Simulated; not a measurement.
# A free layer of MoSe2, part 2 of 4

This session takes MoSe2 and sets out to apply electric fields across it.

DFT PBE+D3(BJ), scalar-relativistic, plane waves, PAW. Earlier steps stand in the parts before.

### Step 5. Electric field, +0.20 V/Å

input.yaml

```yaml
crystal:
  lattice:
    - [3.2360749201, 0.0, 0.0]
    - [-1.6180374601, 2.8025230893, 0.0]
    - [0.0, 0.0, 32.0]
  atoms:
    - { symbol: Mo, position: [0.0, 0.0, 0.5] }
    - { symbol: Se, position: [0.3333333333, 0.6666666667, 0.5542047423] }
    - { symbol: Se, position: [0.6666666667, 0.3333333333, 0.4457952577] }
  periodic: [true, true, false]
basis:
  ecutwfc: 420
kpoints:
  mp_grid: { grid: [18, 18, 1] }
  band_path:
    path:
      - [0, 0, 0]
      - [0.5, 0, 0]
      - [0.3333333333333, 0.3333333333333, 0]
      - [0, 0, 0]
    npoints: 8
hamiltonian:
  xc: pbe
  dispersion: d3bj
scf:
  occupations: { method: gaussian, width: 0.1 }
output:
  forces: true
  stress: true
  eigenvalues: true
  write_density: true
  write_potential: true
  elf: true
  volumetric_format: npy
efield:
  axis: 3
  amplitude: 0.2
```

The run is started by

```sh
dft run input.yaml --threads 2 --pin off --max-ram 5120MiB --backend cpu --events-out ev --progress --plain --runs-dir out
```

Output:

```text
Warning: RAYON_NUM_THREADS=2 ignored (pool sized by the plan → 2); use --threads N
Engine: dft, aarch64-unknown-linux-gnu
Pseudopotentials: kind: paw
Pseudopotential: Mo, paw, valence charge 14, recommended cutoff 420 eV (normal), Mo.paw
Pseudopotential: Se, paw, valence charge 16, recommended cutoff 420 eV (normal), Se.paw
Functional definition: PBE
  parameter kappa = 0.804
  parameter beta = 0.06672455060314922
  exchange = pbe_x(kappa = kappa, mu = beta*pi^2/3)
  correlation = pbe_c(beta = beta)
Crystal: 3 atoms, lattice volume = 290.214 Å³
Basis set: ecut = 420 eV, 5807 PW (Γ), exchange–correlation on 48×48×432 points (8 copies of the dense FFT grid, shifted against one another)
Bands: 28, of which v1, the nominal top of the filled ones, is band 23 counted from 1 (22 counted from 0)
Symmetry: 6 space group operations
k-points: 37 of 324 (time reversal used)
Non-local potential: Mo, projectors of the file, l = 0: 3, l = 1: 2, l = 2: 2, l = 3: 1
Non-local potential: Se, projectors of the file, l = 0: 2, l = 1: 2, l = 2: 3, l = 3: 1
PAW form: soft (Blöchl's): semilocal exchange-correlation on the pseudo side does not see the compensation charge
PAW one-centre angular grid: Mo, 590 points (default); XC on 64 Gauss nodes
PAW one-centre angular grid: Se, 590 points (default); XC on 64 Gauss nodes
Initial density: superposition of atomic densities (neutral atoms: chi_scale 0, normalization atom, screened)
Initial wavefunctions: pseudopotential atomic-orbital guess
Functional: x = pbe(κ = 0.804, μ = 0.2195149727645171), c = pbe(β = 0.06672455060314922)
SCF iter   1: F=—  HF=-15897.545056 eV  |F-HF|=—  |Δ(HF+E_count)|=         —  Δρ=3.18e-2  dr2=4.55e0  ethr=3.10e-3  p=0.060 e·Å  V_vac-E_F(+/−)=6.20/3.93 eV  ⟨swp⟩=13.5  Hψ=7067  notcnv=0
efield: sawtooth ramp at fractional position 0.7812 (placed from the atoms, in the widest stretch of the axis that holds none; the zero of the levels goes with the place), width 0.4375; the density the first Hamiltonian is built on has a dipole p = 0.060 e·Å; `efield.dipole_correction` is off, so that where the cell repeats along the axis the dipole's images put a field D = 3.73e-2 V/Å through it; the planar-averaged density in the ramp window peaks in size at 5.6e-6 e/Å³
preconditioner: auto → LDOS  [metal: Δε(μ)=0.031 eV  Ē_g=8.852 eV  σ=0.100 eV  W_gap=0.17  n_scr=20 (ndim 8)  ℏωp=9.2 eV  f_vac=0.768  D(μ)=1.36/eV (n_scr^D=8)  β→1.0]
SCF iter   2: F=—  HF=-15896.974863 eV  |F-HF|=—  |Δ(HF+E_count)|=   5.70e-1  Δρ=2.31e-2  dr2=2.07e0  ethr=3.10e-3  p=0.058 e·Å  V_vac-E_F(+/−)=5.51/3.20 eV  ⟨swp⟩=3.8  Hψ=2857  notcnv=0  defer=17
SCF iter   3: F=—  HF=-15896.581628 eV  |F-HF|=—  |Δ(HF+E_count)|=   3.93e-1  Δρ=4.19e-3  dr2=9.05e-2  ethr=3.10e-3  p=0.058 e·Å  V_vac-E_F(+/−)=5.67/3.37 eV  ⟨swp⟩=3.1  Hψ=2420  notcnv=0  defer=19
SCF iter   4: F=—  HF=-15896.573365 eV  |F-HF|=—  |Δ(HF+E_count)|=   8.26e-3  Δρ=8.43e-4  dr2=2.84e-3  ethr=1.97e-4  p=0.058 e·Å  V_vac-E_F(+/−)=5.67/3.36 eV  ⟨swp⟩=2.7  Hψ=2044  notcnv=0  defer=17
SCF iter   5: F=—  HF=-15896.572227 eV  |F-HF|=—  |Δ(HF+E_count)|=   1.14e-3  Δρ=2.82e-4  dr2=1.13e-4  ethr=6.18e-6  p=0.058 e·Å  V_vac-E_F(+/−)=5.63/3.33 eV  ⟨swp⟩=4.7  Hψ=2654  notcnv=0  defer=17
SCF iter   6: F=—  HF=-15896.572347 eV  |F-HF|=—  |Δ(HF+E_count)|=   1.19e-4  Δρ=5.39e-5  dr2=7.17e-6  ethr=2.47e-7  p=0.058 e·Å  V_vac-E_F(+/−)=5.63/3.33 eV  ⟨swp⟩=3.1  Hψ=1849  notcnv=0  defer=17
SCF iter   7: F=—  HF=-15896.572363 eV  |F-HF|=—  |Δ(HF+E_count)|=   1.59e-5  Δρ=1.45e-5  dr2=6.67e-7  ethr=1.56e-8  p=0.058 e·Å  V_vac-E_F(+/−)=5.63/3.33 eV  ⟨swp⟩=3.1  Hψ=2034  notcnv=0  defer=17
SCF iter   8: F=-15896.572363 eV  HF=-15896.572363 eV  |F-HF|=1.12e-7  |Δ(HF+E_count)|=   1.55e-7  Δρ=4.21e-6  dr2=9.40e-8  ethr=2.17e-10  p=0.058 e·Å  V_vac-E_F(+/−)=5.63/3.33 eV  ⟨swp⟩=25.5  Hψ=12791  notcnv=0
SCF 1 converged in 8 iterations: F = -15896.572363 eV  dr2 = 9.40e-8
NSCF: frozen V_eff on 25 k-points
efield: sawtooth ramp at fractional position 0.7812 (kept from the solve that this one continues, or follows in the run), width 0.4375; the density the first Hamiltonian is built on has a dipole p = 0.058 e·Å; `efield.dipole_correction` is off, so that where the cell repeats along the axis the dipole's images put a field D = 3.62e-2 V/Å through it; the planar-averaged density in the ramp window peaks in size at 2.1e-6 e/Å³
WARN: The input density's exchange-correlation potential varies sharply where the density is thin. Do not read a vacuum level from v_tot or v_xc, or from such a field of the output density. On a cell that repeats whose density bears no net charge and no dipole along the vacuum's axis use v_es (v_loc + v_h of the components); under efield.dipole_correction with no amplitude use v_es + v_field, which holds any external_charges[].barrier, or the levels of the report's work_function block, which leave it out; under a non-zero efield.amplitude the vacuum is tilted and has no level; on a cell that repeats and bears such a dipole with no correction it is tilted too, and efield.dipole_correction with no amplitude gives each side of its ramp a level where efield: is served; in a cell that repeats whose density bears a net charge (total_charge, or a fill off its count) it is curved and has none; of a slab under crystal.periodic whose density bears no net charge use v_es, which has a level on each side, short of where the two are joined; of another it falls or rises all the way out and has none; of a slab beside external_charges read slab_vacuum_level instead, which it has where they leave it neutral. The grid or the basis barely resolves most such structure, and the values can differ between equally converged runs; as a rule a tighter scf.convergence.dr2_threshold does not remove it. Where the density itself ripples (under the LDA too) a higher basis.ecutwfc lessens it. The files hold the spikes' plane waves up to the density's cutoff. Files: v_tot and the like, and their columns of v_z.tsv (output.write_potential); v_xc and the like, and their columns of v_comp_z.tsv (output.write_potential_components); where files of the output density stand in their place, no point of their own thin density is over the threshold below, and this is of outcome.potential() and, of a run that writes arrays (npy), the arrays of these names. Measured: with its Gaussian average of σ = 0.25 Å subtracted twice, the exchange-correlation potential is over 0.1 eV at 12 of the grid points where the equally averaged density (valence and model cores) is under 1e-3 e/Å³, and 0.128 eV at the most among them, at an averaged density of 5.0e-9 e/Å³. See output.write_potential in the manual, Limitations
SCF converged after 8 iterations
Free energy (F): -15896.572363 eV
Harris-Foulkes:  -15896.572363 eV  (|F-HF|=1.12e-7)
Internal energy: -15896.565990 eV  (E = F + TS)
E sigma→0 (E₀):  -15896.569176 eV
Entropy (-TS):   -0.006373 eV (-2.124 meV/atom)
Fermi energy:    -4.549457 eV
Dipole field:    D = 0.036216 V/Å  (p = 0.058084 e·Å, saw-weighted)
Work function:   not extracted (applied field tilts the vacuum); planar V_es + V_field profile in the machine report
Levels:          The Fermi level and band energies are counted from a zero that moves with the ramp; work functions are not
--- Per-component energies (eV) ---
  E_band       = -1612.733403
  E_kinetic    = 679.033334
  E_local      = -137253.957103  (includes V_loc(G=0)·N_el)
  E_nonlocal   = -1047.373677
  E_hartree    = 68071.350922
  E_xc         = -392.339234
  E_vxc        = -425.975817  (∫ρ·V_xc dr)
  E_paw        = -7024.497820  (= ΣΔE_a)
  E_vpaw       = 292.878542  (= ΣTr[D̂ρ^β])
  E_aug_tail   = -0.001147  (compensation charges beyond the density's cutoff)
  E_efield     = -0.011617  (sawtooth field / dipole correction)
  E_vefield    = -0.011617  (∫n·V_field dr)
  E_ewald      = 61072.290165
  E_disp       = -1.059814  (pairwise vdW)
  E_smearing   = -0.006373  (= −TS)
  E_closure    = 0.000000  (closes the sum)
  Σ components = -15896.572363   (vs F -15896.572363, Δ=0.00e0)
--- Forces (eV/Å), atoms counted from 1 ---
  atom   1  Mo    -0.00000000     0.00000000    -0.00218740
  atom   2  Se     0.00000000    -0.00000000     0.00211540
  atom   3  Se    -0.00000000     0.00000000     0.00018912
  max |Σ_I F_I| component: 1.17e-4 eV/Å
--- 2D stress c σ (N/m, compression-positive) ---
        0.008619       0.000000       0.000000
        0.000000       0.008619       0.000000
        0.000000       0.000000       0.000000
  P = ½ c Tr σ = 0.0086 N/m
--- Band table (eV; the first three rows and the last of 37) ---
  k-point 0: bands = ["-66.1346", "-52.7740", "-52.7740", "-52.7542", "-52.7542", "-52.7265", "-52.7265", "-52.7080", "-52.7057", "-52.7057", "-52.6869", "-40.2522", "-40.1015", "-40.1015", "-19.6274", "-18.8018", "-10.7957", "-7.6780", "-7.5280", "-7.5280", "-5.9446", "-5.2584", "-5.2584", "-3.8522", "-3.8522", "-1.1873", "-1.1873", "-1.0783"]
  k-point 1: bands = ["-66.1337", "-52.7740", "-52.7739", "-52.7542", "-52.7540", "-52.7266", "-52.7265", "-52.7079", "-52.7058", "-52.7057", "-52.6868", "-40.2502", "-40.1108", "-40.1036", "-19.5802", "-18.7762", "-10.7320", "-8.0382", "-7.5010", "-7.2303", "-5.9606", "-5.4119", "-5.3742", "-3.9643", "-3.7668", "-1.4598", "-1.2301", "-1.0012"]
  k-point 2: bands = ["-66.1312", "-52.7740", "-52.7734", "-52.7542", "-52.7536", "-52.7267", "-52.7266", "-52.7077", "-52.7059", "-52.7058", "-52.6866", "-40.2445", "-40.1377", "-40.1098", "-19.4412", "-18.7008", "-10.5458", "-8.4758", "-7.4338", "-7.0090", "-6.1839", "-5.7071", "-5.6215", "-4.1291", "-3.6075", "-2.0039", "-1.3250", "-0.8063"]
  k-point 36: bands = ["-66.1016", "-52.7711", "-52.7708", "-52.7513", "-52.7510", "-52.7281", "-52.7276", "-52.7074", "-52.7068", "-52.7051", "-52.6840", "-40.3126", "-40.3126", "-40.1777", "-17.4096", "-17.3829", "-9.9488", "-9.9435", "-9.9258", "-8.4424", "-8.2599", "-8.2209", "-4.2816", "-4.2728", "-3.5481", "-1.6076", "-1.6025", "1.3634"]
```

Wall time 26 s (2 threads of Arm Neoverse V2, shared host); peak memory 0.6 GiB.

Plane-averaged electrostatic potential energy of an electron across the stack, counted from the Fermi level:

(z (Å), V (eV)): (0.00, 4.55), (0.59, 4.92), (1.19, 4.82), (2.07, 4.60), (2.67, 4.44), (3.26, 4.29), (3.85, 4.14), (4.44, 3.99), (5.04, 3.83), (5.93, 3.61), (6.52, 3.45), (7.11, 3.35), (7.70, 3.47), (8.30, 3.59), (9.19, 3.77), (9.78, 3.88), (10.37, 4.00), (10.96, 4.12), (11.56, 4.22), (12.15, 4.24), (13.04, 3.04), (13.63, -3.08), (14.22, -5.64), (14.81, -5.83), (15.41, -9.68), (16.30, -15.80), (16.89, -5.68), (17.48, -5.82), (18.07, -4.99), (18.67, 0.93), (19.56, 4.45), (20.15, 4.76), (20.74, 4.91), (21.33, 5.04), (21.93, 5.15), (22.52, 5.27), (23.41, 5.45), (24.00, 5.57), (24.59, 5.69), (25.19, 5.72), (25.78, 5.57), (26.67, 5.34), (27.26, 5.19), (27.85, 5.04), (28.44, 4.88), (29.04, 4.73), (29.63, 4.58), (30.52, 4.35), (31.11, 4.21), (31.70, 4.28)

bands.tsv at the labelled points (eV, zero at the Fermi level; the bands nearest the Fermi level):

```
point  band 20  band 21  band 22  band 23  band 24  band 25  band 26  band 27
    Γ    -2.98    -1.40    -0.71    -0.71     0.70     0.70     3.36     3.36
    M    -3.38    -2.71    -2.24    -1.02     1.17     1.54     3.21     3.79
    K    -3.89    -3.71    -3.67     0.27     0.28     1.00     2.94     2.95
    Γ    -2.98    -1.40    -0.71    -0.71     0.70     0.70     3.36     3.36
```

Density in a lattice plane of the grid's cell (edges 3.24 and 32.00 Å, at 0.000 of the third edge), which holds Mo.

Values in e/Å³, 12 rows by 6 columns:
```
0.00 0.00 0.00 0.00 0.00 0.00
0.00 0.00 0.00 0.00 0.00 0.00
0.00 0.00 0.00 0.00 0.00 0.00
0.00 0.00 0.00 0.00 0.00 0.00
0.03 0.05 0.12 0.17 0.12 0.05
6.29 4.53 0.49 0.21 0.49 4.53
0.03 0.05 0.12 0.18 0.12 0.05
0.00 0.00 0.00 0.00 0.00 0.00
0.00 0.00 0.00 0.00 0.00 0.00
0.00 0.00 0.00 0.00 0.00 0.00
0.00 0.00 0.00 0.00 0.00 0.00
0.00 0.00 0.00 0.00 0.00 0.00
```
Columns run along the first of these edges and rows up along the second, over one cell in 6 and 12 even steps from the bottom left corner. Atoms in the plane (fractional): Mo at (0.00, 0.50).

ELF in the same plane.

Ten even steps from ' ' (0.00) to '@' (0.74):
```
            
            
            
            
            
            
            
    --**--  
::==@@@@@@==
--@@--==--@@
::==@@@@@@==
    --**--  
            
            
            
            
            
            
            
            
```
Columns run along the first of these edges and rows up along the second, over one cell in 6 and 20 even steps from the bottom left corner. Atoms in the plane (fractional): Mo at (0.00, 0.50).

Both are smooth fields of the valence electrons: close to the nuclei they are not physical.

Outside the cores ELF peaks at 0.89 beside Se, off the lines to its neighbours, 0.9 Å from Se; 0.77 in the shell around Se, 0.8 Å from Se.

[end of part 2 of 4]
